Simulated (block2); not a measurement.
**ClF2Si (SMILES F[Si](F)Cl): a chain of runs**

We compute the energy (doublet ClF2Si, DMRG-CASCI(11 orbitals)/def2-SVP), then the energy (singlet ClF2Si+, DMRG-CASCI(11 orbitals)/def2-SVP), then the energy (quartet ClF2Si, DMRG-CASCI(11 orbitals)/def2-SVP) of ClF2Si and its partners. The job is set up through a Python script.

The calculation is run with block2 0.5.4.

## Step 1: The molecule

ClF2Si has 4 atoms, charge 0, and is taken as a doublet. As SMILES, `F[Si](F)Cl`. The coordinates come from a PBE0-D4/def2-TZVP relaxation.

Bond lengths: F1–Si2 1.585 Å, Si2–F3 1.585 Å, Si2–Cl4 2.036 Å. Angles: F1–Si2–F3 107.0°, F1–Si2–Cl4 108.9°, F3–Si2–Cl4 108.9°.

## Step 2: The energy at DMRG-CASCI(11 orbitals)/def2-SVP (start occupation bias 0.1) (run 1)

job.py reads:

```python
import numpy as np
from pyscf import gto, mcscf, mp, scf
from pyblock2._pyscf.ao2mo import integrals as itg
from pyblock2.driver.core import DMRGDriver, SymmetryTypes

geom = """
F      2.47213972     0.24377467     1.50800145
Si     0.41800742    -0.59809832    -0.50210023
F     -1.64746324    -2.18716902     0.97301998
Cl    -1.24268390     2.54149267    -1.97911017
"""
mol = gto.M(
    atom=geom,
    basis="def2-svp",
    unit="bohr",
    spin=1,
    verbose=3,
    max_memory=2000,
)
print("basis functions = %d" % (mol.nao))
mf = scf.ROHF(mol)
mf.conv_tol = 1e-10
mf.max_cycle = 200
mf.kernel()
if not mf.converged:
    mf = mf.newton().run(mf.mo_coeff, mf.mo_occ)
print(f"E(SCF) = {mf.e_tot:.10f}")
# natural orbitals of MP2 give a compact matrix product state
occ_no, mo = mcscf.addons.make_natural_orbitals(mp.MP2(mf.to_uhf(), frozen=12).run())
mf.mo_coeff = mo
ncas, n_elec, spin, ecore, h1e, g2e, orb_sym = itg.get_rhf_integrals(mf, ncore=19, ncas=11, pg_symm=False, g2e_symm=8)
dmrg = DMRGDriver(scratch="./tmp", symm_type=SymmetryTypes.SU2, stack_mem=1500 << 20, n_threads=1)
dmrg.initialize_system(n_sites=ncas, n_elec=n_elec, spin=spin, orb_sym=orb_sym)
mpo = dmrg.get_qc_mpo(h1e=h1e, g2e=g2e, ecore=ecore, iprint=1)
occs = np.array([1.9] * 5 + [1.0] * 1 + [0.1] * 5)
psi = dmrg.get_random_mps(tag="GS", bond_dim=50, nroots=1, occs=occs)
bond_dims = [50] * 3 + [100] * 2
noises = [0.0001] * 3 + [1e-05] * 2 + [0]
thrds = [1e-09] * 5
e = dmrg.dmrg(mpo, psi, n_sweeps=11, tol=1e-06, bond_dims=bond_dims, noises=noises, thrds=thrds, iprint=1)
ms, dws, es = dmrg.get_dmrg_results()
print("max discarded weight = %.3e" % (dws[-1]))
print(f"E(final) = {e:.10f}")
dm1 = dmrg.get_1pdm(psi)
print("natural occupations =", np.round(np.linalg.eigvalsh(dm1)[::-1], 5).tolist())
c_act = mf.mo_coeff[:, 19:30]
dm_ao = c_act @ dm1 @ c_act.T + 2 * mf.mo_coeff[:, :19] @ mf.mo_coeff[:, :19].T
print("dipole / D =", np.round(scf.hf.dip_moment(mol, dm_ao, verbose=0), 4).tolist())
print("largest bipartite entropy = %.4f" % (max(dmrg.get_bipartite_entanglement(psi))))
csf, coef = dmrg.get_csf_coefficients(psi, cutoff=0.1, iprint=1)
print("leading coefficient squared = %.4f" % (np.max(np.abs(coef)) ** 2))
# exact diagonalisation in the same space
ci = mcscf.CASCI(mf, 11, (6, 5))
ci.fix_spin_(ss=0.75)
ci.fcisolver.conv_tol = 1e-10
ci.fcisolver.max_cycle = 200
ci.kernel()
print(f"FCI energy = {ci.e_tot:.10f}")
```

Started as:

```bash
$ python job.py
```

Output:

```text
basis functions = 64
converged SCF energy = -947.037002739117
E(SCF) = -947.0370027391
E(UMP2) = -947.608867438823  E_corr = -0.571864699705931
E(SCS-UMP2) = -947.585430531431  E_corr = -0.548427792313537
integral symmetrize error =  0.0
integral cutoff error =  0.0
mpo terms =       8448

Build MPO | Nsites =    11 | Nterms =       8448 | Algorithm = FastBIP | Cutoff = 1.00e-20
 Site =     0 /    11 .. Mmpo =    13 DW = 0.00e+00 NNZ =       13 SPT = 0.0000 Tmvc = 0.000 T = 0.002
 Site =     1 /    11 .. Mmpo =    44 DW = 0.00e+00 NNZ =      119 SPT = 0.7920 Tmvc = 0.000 T = 0.001
 Site =     2 /    11 .. Mmpo =    66 DW = 0.00e+00 NNZ =      446 SPT = 0.8464 Tmvc = 0.000 T = 0.001
 Site =     3 /    11 .. Mmpo =    96 DW = 0.00e+00 NNZ =      623 SPT = 0.9017 Tmvc = 0.000 T = 0.002
 Site =     4 /    11 .. Mmpo =   134 DW = 0.00e+00 NNZ =      917 SPT = 0.9287 Tmvc = 0.000 T = 0.002
 Site =     5 /    11 .. Mmpo =   134 DW = 0.00e+00 NNZ =     3953 SPT = 0.7799 Tmvc = 0.000 T = 0.003
 Site =     6 /    11 .. Mmpo =    96 DW = 0.00e+00 NNZ =      915 SPT = 0.9289 Tmvc = 0.000 T = 0.001
 Site =     7 /    11 .. Mmpo =    66 DW = 0.00e+00 NNZ =      645 SPT = 0.8982 Tmvc = 0.000 T = 0.001
 Site =     8 /    11 .. Mmpo =    44 DW = 0.00e+00 NNZ =      389 SPT = 0.8660 Tmvc = 0.000 T = 0.000
 Site =     9 /    11 .. Mmpo =    14 DW = 0.00e+00 NNZ =      197 SPT = 0.6802 Tmvc = 0.000 T = 0.000
 Site =    10 /    11 .. Mmpo =     1 DW = 0.00e+00 NNZ =       14 SPT = 0.0000 Tmvc = 0.000 T = 0.000
Ttotal =      0.014 Tmvc-total = 0.003 MPO bond dimension =   134 MaxDW = 0.00e+00
NNZ =         8231 SIZE =        63379 SPT = 0.8701

Rank =     0 Ttotal =      0.014 MPO method = FastBipartite bond dimension =     134 NNZ =         8231 SIZE =        63379 SPT = 0.8701

Sweep =    0 | Direction =  forward | Bond dimension =   50 | Noise =  1.00e-04 | Dav threshold =  1.00e-09
Time elapsed =      0.075 | E =    -947.0484094637 | DW = 8.77993e-09

Sweep =    1 | Direction = backward | Bond dimension =   50 | Noise =  1.00e-04 | Dav threshold =  1.00e-09
Time elapsed =      0.207 | E =    -947.0606178542 | DE = -1.22e-02 | DW = 3.76134e-06

Sweep =    2 | Direction =  forward | Bond dimension =   50 | Noise =  1.00e-04 | Dav threshold =  1.00e-09
Time elapsed =      0.377 | E =    -947.0678317498 | DE = -7.21e-03 | DW = 2.71887e-05

Sweep =    3 | Direction = backward | Bond dimension =  100 | Noise =  1.00e-05 | Dav threshold =  1.00e-09
Time elapsed =      0.663 | E =    -947.0680314495 | DE = -2.00e-04 | DW = 3.22912e-06

Sweep =    4 | Direction =  forward | Bond dimension =  100 | Noise =  1.00e-05 | Dav threshold =  1.00e-09
Time elapsed =      1.089 | E =    -947.0681243129 | DE = -9.29e-05 | DW = 6.79743e-06

Sweep =    5 | Direction = backward | Bond dimension =  100 | Noise =  0.00e+00 | Dav threshold =  1.00e-07
Time elapsed =      1.463 | E =    -947.0681748012 | DE = -5.05e-05 | DW = 8.46885e-06

Sweep =    6 | Direction =  forward | Bond dimension =  100 | Noise =  0.00e+00 | Dav threshold =  1.00e-07
Time elapsed =      1.852 | E =    -947.0681831150 | DE = -8.31e-06 | DW = 8.45526e-06

Sweep =    7 | Direction = backward | Bond dimension =  100 | Noise =  0.00e+00 | Dav threshold =  1.00e-07
Time elapsed =      2.232 | E =    -947.0681861865 | DE = -3.07e-06 | DW = 8.54407e-06

Sweep =    8 | Direction =  forward | Bond dimension =  100 | Noise =  0.00e+00 | Dav threshold =  1.00e-07
Time elapsed =      2.616 | E =    -947.0681878905 | DE = -1.70e-06 | DW = 8.64260e-06

Sweep =    9 | Direction = backward | Bond dimension =  100 | Noise =  0.00e+00 | Dav threshold =  1.00e-07
Time elapsed =      2.989 | E =    -947.0681887678 | DE = -8.77e-07 | DW = 8.71783e-06

max discarded weight = 8.718e-06
E(final) = -947.0681887678
natural occupations = [1.99876, 1.99775, 1.99474, 1.99271, 1.99144, 1.00087, 0.00925, 0.00511, 0.0049, 0.00314, 0.00134]
dipole / D = [0.5078, -0.5489, -1.4217]
largest bipartite entropy = 0.1062
DTRIE T =      0.000
Number of CSF =          1 (cutoff =       0.1)
Sum of weights of included CSF =    0.987120756757588

CSF          0 22222-00000  =   -0.993539509409459
leading coefficient squared = 0.9871
CASCI E = -947.068222340388  E(CI) = -23.4106589731642  S^2 = 0.7500000
FCI energy = -947.0682223404
```

It took 5.1 s on 1 thread of AMD EPYC 9R45 (Zen 5), shared host; peak memory 0.31 GiB.

## Step 3: The singlet cation: a single-point energy at DMRG-CASCI(11 orbitals)/def2-SVP (start occupation bias 0.2) (run 2)

job.py reads:

```python
import numpy as np
from pyscf import gto, mcscf, mp, scf
from pyblock2._pyscf.ao2mo import integrals as itg
from pyblock2.driver.core import DMRGDriver, SymmetryTypes

mol = gto.M(atom="""
F      1.308200     0.129000     0.798000
Si     0.221200    -0.316500    -0.265700
F     -0.871800    -1.157400     0.514900
Cl    -0.657600     1.344900    -1.047300
""", basis="def2-svp", charge=1, verbose=3, max_memory=2000)
print("nao = %d" % (mol.nao))
mf = scf.RHF(mol)
mf.conv_tol = 1e-10
mf.max_cycle = 200
mf.kernel()
if not mf.converged:
    mf = mf.newton().run(mf.mo_coeff, mf.mo_occ)
print("E(SCF) = %.10f" % (mf.e_tot))
occ_no, mo = mcscf.addons.make_natural_orbitals(mp.MP2(mf, frozen=12).run())
mf.mo_coeff = mo
ncas, n_elec, spin, ecore, h1e, g2e, orb_sym = itg.get_rhf_integrals(mf, ncore=19, ncas=11, pg_symm=False, g2e_symm=1)
dmrg = DMRGDriver(scratch="./tmp", symm_type=SymmetryTypes.SU2, stack_mem=1500 << 20, n_threads=1)
idx = dmrg.orbital_reordering(h1e, g2e, method="fiedler")
print("orbital order:", idx.tolist())
h1e = h1e[np.ix_(idx, idx)]
g2e = g2e[np.ix_(idx, idx, idx, idx)]
orb_sym = np.array(orb_sym)[idx]
dmrg.initialize_system(n_sites=ncas, n_elec=n_elec, spin=spin, orb_sym=orb_sym)
mpo = dmrg.get_qc_mpo(h1e=h1e, g2e=g2e, ecore=ecore, iprint=1)
occs = np.array([1.8] * 5 + [0.2] * 6)[idx]
psi = dmrg.get_random_mps(tag="GS", bond_dim=50, nroots=1, occs=occs)
bond_dims = [50] * 4 + [100] * 3
noises = [0.0001] * 4 + [1e-05] * 3 + [0]
thrds = [1e-08] * 7
e = dmrg.dmrg(mpo, psi, n_sweeps=13, tol=1e-06, bond_dims=bond_dims, noises=noises, thrds=thrds, iprint=1)
ms, dws, es = dmrg.get_dmrg_results()
print("DW = %.3e" % (dws[-1]))
print(f"final energy = {e:.10f}")
dm1 = dmrg.get_1pdm(psi)
print("NOONs =", np.round(np.linalg.eigvalsh(dm1)[::-1], 5).tolist())
c_act = mf.mo_coeff[:, 19:30][:, idx]
dm_ao = c_act @ dm1 @ c_act.T + 2 * mf.mo_coeff[:, :19] @ mf.mo_coeff[:, :19].T
print("dipole / D =", np.round(scf.hf.dip_moment(mol, dm_ao, verbose=0), 4).tolist())
print(f"max block entropy = {max(dmrg.get_bipartite_entanglement(psi)):.4f}")
csf, coef = dmrg.get_csf_coefficients(psi, cutoff=0.1, iprint=1)
print("c0^2 = %.4f" % (np.max(np.abs(coef)) ** 2))
ci = mcscf.CASCI(mf, 11, (5, 5))
ci.fix_spin_(ss=0)
ci.fcisolver.conv_tol = 1e-10
ci.fcisolver.max_cycle = 200
ci.kernel()
print("E(FCI) = %.10f" % (ci.e_tot))
```

Started as:

```bash
$ python job.py
```

Output:

```text
nao = 64
converged SCF energy = -946.665173806941
E(SCF) = -946.6651738069
E(RMP2) = -947.255470675004  E_corr = -0.5902968680632
E(SCS-RMP2) = -947.232880384863  E_corr = -0.567706577921933
orbital order: [1, 2, 4, 8, 10, 5, 3, 0, 7, 9, 6]
integral symmetrize error =  0.0
integral cutoff error =  0.0
mpo terms =       8793

Build MPO | Nsites =    11 | Nterms =       8793 | Algorithm = FastBIP | Cutoff = 1.00e-20
 Site =     0 /    11 .. Mmpo =    14 DW = 0.00e+00 NNZ =       14 SPT = 0.0000 Tmvc = 0.000 T = 0.001
 Site =     1 /    11 .. Mmpo =    44 DW = 0.00e+00 NNZ =      197 SPT = 0.6802 Tmvc = 0.000 T = 0.001
 Site =     2 /    11 .. Mmpo =    66 DW = 0.00e+00 NNZ =      386 SPT = 0.8671 Tmvc = 0.000 T = 0.001
 Site =     3 /    11 .. Mmpo =    96 DW = 0.00e+00 NNZ =      649 SPT = 0.8976 Tmvc = 0.000 T = 0.002
 Site =     4 /    11 .. Mmpo =   134 DW = 0.00e+00 NNZ =      925 SPT = 0.9281 Tmvc = 0.001 T = 0.002
 Site =     5 /    11 .. Mmpo =   134 DW = 0.00e+00 NNZ =     4046 SPT = 0.7747 Tmvc = 0.001 T = 0.003
 Site =     6 /    11 .. Mmpo =    96 DW = 0.00e+00 NNZ =      927 SPT = 0.9279 Tmvc = 0.000 T = 0.001
 Site =     7 /    11 .. Mmpo =    66 DW = 0.00e+00 NNZ =      649 SPT = 0.8976 Tmvc = 0.000 T = 0.001
 Site =     8 /    11 .. Mmpo =    44 DW = 0.00e+00 NNZ =      389 SPT = 0.8660 Tmvc = 0.000 T = 0.000
 Site =     9 /    11 .. Mmpo =    14 DW = 0.00e+00 NNZ =      197 SPT = 0.6802 Tmvc = 0.000 T = 0.000
 Site =    10 /    11 .. Mmpo =     1 DW = 0.00e+00 NNZ =       14 SPT = 0.0000 Tmvc = 0.000 T = 0.000
Ttotal =      0.013 Tmvc-total = 0.003 MPO bond dimension =   134 MaxDW = 0.00e+00
NNZ =         8393 SIZE =        63424 SPT = 0.8677

Rank =     0 Ttotal =      0.013 MPO method = FastBipartite bond dimension =     134 NNZ =         8393 SIZE =        63424 SPT = 0.8677

Sweep =    0 | Direction =  forward | Bond dimension =   50 | Noise =  1.00e-04 | Dav threshold =  1.00e-08
Time elapsed =      0.114 | E =    -946.7222540356 | DW = 9.69025e-07

Sweep =    1 | Direction = backward | Bond dimension =   50 | Noise =  1.00e-04 | Dav threshold =  1.00e-08
Time elapsed =      0.289 | E =    -946.7301260062 | DE = -7.87e-03 | DW = 2.78881e-05

Sweep =    2 | Direction =  forward | Bond dimension =   50 | Noise =  1.00e-04 | Dav threshold =  1.00e-08
Time elapsed =      0.456 | E =    -946.7309357694 | DE = -8.10e-04 | DW = 3.51003e-05

Sweep =    3 | Direction = backward | Bond dimension =   50 | Noise =  1.00e-04 | Dav threshold =  1.00e-08
Time elapsed =      0.620 | E =    -946.7310600343 | DE = -1.24e-04 | DW = 3.45467e-05

Sweep =    4 | Direction =  forward | Bond dimension =  100 | Noise =  1.00e-05 | Dav threshold =  1.00e-08
Time elapsed =      0.933 | E =    -946.7312916515 | DE = -2.32e-04 | DW = 3.28236e-06

Sweep =    5 | Direction = backward | Bond dimension =  100 | Noise =  1.00e-05 | Dav threshold =  1.00e-08
Time elapsed =      1.370 | E =    -946.7313529282 | DE = -6.13e-05 | DW = 8.61020e-06

Sweep =    6 | Direction =  forward | Bond dimension =  100 | Noise =  1.00e-05 | Dav threshold =  1.00e-08
Time elapsed =      1.796 | E =    -946.7313549235 | DE = -2.00e-06 | DW = 8.50857e-06

Sweep =    7 | Direction = backward | Bond dimension =  100 | Noise =  0.00e+00 | Dav threshold =  1.00e-07
Time elapsed =      2.193 | E =    -946.7313559926 | DE = -1.07e-06 | DW = 8.53845e-06

Sweep =    8 | Direction =  forward | Bond dimension =  100 | Noise =  0.00e+00 | Dav threshold =  1.00e-07
Time elapsed =      2.588 | E =    -946.7313559761 | DE = 1.65e-08 | DW = 8.51792e-06

DW = 8.518e-06
final energy = -946.7313559761
NOONs = [1.99403, 1.99368, 1.98331, 1.98095, 1.96687, 0.04104, 0.01593, 0.01361, 0.00591, 0.00398, 0.00068]
dipole / D = [1.2316, -1.142, -4.3015]
max block entropy = 0.2098
mps center changed (temporarily)
DTRIE T =      0.000
Number of CSF =          1 (cutoff =       0.1)
Sum of weights of included CSF =    0.958872033745814

CSF          0 22200022000  =   -0.979220115063929
c0^2 = 0.9589
CASCI E = -946.731405558722  E(CI) = -22.6825161425458  S^2 = 0.0000000
E(FCI) = -946.7314055587
```

Run time: 4.8 s. Hardware: 1 thread of AMD EPYC 9R45 (Zen 5), shared host; peak memory 0.32 GiB.

## Step 4: The quartet: the energy at DMRG-CASCI(11 orbitals)/def2-SVP (start occupation bias 0.3) (run 5)

job.py reads:

```python
import numpy as np
from pyscf import gto, mcscf, mp, scf
from pyblock2._pyscf.ao2mo import integrals as itg
from pyblock2.driver.core import DMRGDriver, SymmetryTypes

geom = """
F      1.308200     0.129000     0.798000
Si     0.221200    -0.316500    -0.265700
F     -0.871800    -1.157400     0.514900
Cl    -0.657600     1.344900    -1.047300
"""
mol = gto.M(
    atom=geom,
    basis="def2-svp",
    spin=3,
    verbose=3,
)
print("basis functions = %d" % (mol.nao))
mf = scf.ROHF(mol)
mf.conv_tol = 1e-10
mf.max_cycle = 200
mf.kernel()
if not mf.converged:
    mf = mf.newton().run(mf.mo_coeff, mf.mo_occ)
print("E(HF) = %.10f" % (mf.e_tot))
# rotate to MP2 natural orbitals
occ_no, mo = mcscf.addons.make_natural_orbitals(mp.MP2(mf.to_uhf(), frozen=12).run())
mf.mo_coeff = mo
ncas, n_elec, spin, ecore, h1e, g2e, orb_sym = itg.get_rhf_integrals(mf, ncore=19, ncas=11, pg_symm=False, g2e_symm=1)
drv = DMRGDriver(scratch="./tmp", symm_type=SymmetryTypes.SU2, stack_mem=1500 << 20, n_threads=1)
# orbital ordering
idx = drv.orbital_reordering(h1e, g2e, method="fiedler")
print("orbital order:", idx.tolist())
h1e = h1e[np.ix_(idx, idx)]
g2e = g2e[np.ix_(idx, idx, idx, idx)]
orb_sym = np.array(orb_sym)[idx]
drv.initialize_system(n_sites=ncas, n_elec=n_elec, spin=spin, orb_sym=orb_sym)
mpo = drv.get_qc_mpo(h1e=h1e, g2e=g2e, ecore=ecore, iprint=0)
occs = np.array([1.7] * 4 + [1.0] * 3 + [0.3] * 4)[idx]
mps = drv.get_random_mps(tag="GS", bond_dim=25, nroots=1, occs=occs)
bond_dims = [25] * 3 + [50] * 4 + [100] * 2
noises = [0.0001] * 3 + [0.0001] * 4 + [1e-05] * 2 + [0]
thrds = [1e-09] * 9
e = drv.dmrg(mpo, mps, n_sweeps=15, tol=1e-06, bond_dims=bond_dims, noises=noises, thrds=thrds, iprint=1)
ms, dws, es = drv.get_dmrg_results()
print("max discarded weight = %.3e" % (dws[-1]))
print(f"total energy = {e:.10f}")
dm1 = drv.get_1pdm(mps)
print("natural occupations =", np.round(np.linalg.eigvalsh(dm1)[::-1], 5).tolist())
c_act = mf.mo_coeff[:, 19:30][:, idx]
dm_ao = c_act @ dm1 @ c_act.T + 2 * mf.mo_coeff[:, :19] @ mf.mo_coeff[:, :19].T
print("dipole moment (debye) =", np.round(scf.hf.dip_moment(mol, dm_ao, verbose=0), 4).tolist())
print(f"max block entropy = {max(drv.get_bipartite_entanglement(mps)):.4f}")
csf, coef = drv.get_csf_coefficients(mps, cutoff=0.1, iprint=1)
print(f"leading coefficient squared = {np.max(np.abs(coef)) ** 2:.4f}")
# FCI check
ci = mcscf.CASCI(mf, 11, (7, 4))
ci.fix_spin_(ss=3.75)
ci.fcisolver.conv_tol = 1e-10
ci.fcisolver.max_cycle = 200
ci.kernel()
print("E(FCI) = %.10f" % (ci.e_tot))
```

Started as:

```bash
$ python job.py
```

Output:

```text
basis functions = 64
converged SCF energy = -946.673536890141
E(HF) = -946.6735368901
E(UMP2) = -947.228940142376  E_corr = -0.555403252235893
E(SCS-UMP2) = -947.205123751241  E_corr = -0.531586861100282
orbital order: [5, 1, 3, 6, 8, 9, 0, 2, 4, 7, 10]

Sweep =    0 | Direction =  forward | Bond dimension =   25 | Noise =  1.00e-04 | Dav threshold =  1.00e-09
Time elapsed =      0.181 | E =    -946.6905388972 | DW = 3.32437e-05

Sweep =    1 | Direction = backward | Bond dimension =   25 | Noise =  1.00e-04 | Dav threshold =  1.00e-09
Time elapsed =      0.305 | E =    -946.7006730221 | DE = -1.01e-02 | DW = 5.13054e-05

Sweep =    2 | Direction =  forward | Bond dimension =   25 | Noise =  1.00e-04 | Dav threshold =  1.00e-09
Time elapsed =      0.424 | E =    -946.7018648451 | DE = -1.19e-03 | DW = 1.02217e-04

Sweep =    3 | Direction = backward | Bond dimension =   50 | Noise =  1.00e-04 | Dav threshold =  1.00e-09
Time elapsed =      0.599 | E =    -946.7024699393 | DE = -6.05e-04 | DW = 2.88591e-06

Sweep =    4 | Direction =  forward | Bond dimension =   50 | Noise =  1.00e-04 | Dav threshold =  1.00e-09
Time elapsed =      0.837 | E =    -946.7026578118 | DE = -1.88e-04 | DW = 1.01903e-05

Sweep =    5 | Direction = backward | Bond dimension =   50 | Noise =  1.00e-04 | Dav threshold =  1.00e-09
Time elapsed =      1.057 | E =    -946.7026855842 | DE = -2.78e-05 | DW = 8.79891e-06

Sweep =    6 | Direction =  forward | Bond dimension =   50 | Noise =  1.00e-04 | Dav threshold =  1.00e-09
Time elapsed =      1.284 | E =    -946.7026917776 | DE = -6.19e-06 | DW = 9.89922e-06

Sweep =    7 | Direction = backward | Bond dimension =  100 | Noise =  1.00e-05 | Dav threshold =  1.00e-09
Time elapsed =      1.675 | E =    -946.7027207932 | DE = -2.90e-05 | DW = 3.14745e-07

Sweep =    8 | Direction =  forward | Bond dimension =  100 | Noise =  1.00e-05 | Dav threshold =  1.00e-09
Time elapsed =      2.182 | E =    -946.7027274111 | DE = -6.62e-06 | DW = 8.64595e-07

Sweep =    9 | Direction = backward | Bond dimension =  100 | Noise =  0.00e+00 | Dav threshold =  1.00e-07
Time elapsed =      2.609 | E =    -946.7027278176 | DE = -4.07e-07 | DW = 7.31933e-07

max discarded weight = 7.319e-07
total energy = -946.7027278176
natural occupations = [1.99944, 1.99597, 1.99222, 1.9907, 1.00041, 1.00028, 0.99935, 0.00929, 0.00634, 0.00491, 0.00109]
dipole moment (debye) = [-1.7217, 3.6596, -3.3765]
max block entropy = 0.0712
DTRIE T =      0.001
Number of CSF =          1 (cutoff =       0.1)
Sum of weights of included CSF =    0.988078674837739

CSF          0 -22-0022-00  =   -0.994021465984381
leading coefficient squared = 0.9881
CASCI E = -946.702731426257  E(CI) = -23.0361977869673  S^2 = 3.7500000
E(FCI) = -946.7027314263
```

Run time: 5.1 s. Hardware: 1 thread of AMD EPYC 9R45 (Zen 5), shared host; peak memory 0.31 GiB.

## Step 5: Summary of results

```
                                                                                        quantity          value
                                           run 1, DMRG-CASCI(11 orbitals)/def2-SVP: total energy  -947.06819 Eh
run 1, DMRG-CASCI(11 orbitals)/def2-SVP: dipole moment (of the density that the program reports)         1.61 D
                                                                    singlet cation: total energy  -946.73136 Eh
                                                                           quartet: total energy  -946.70273 Eh
                                quartet: dipole moment (of the density that the program reports)         5.27 D
```
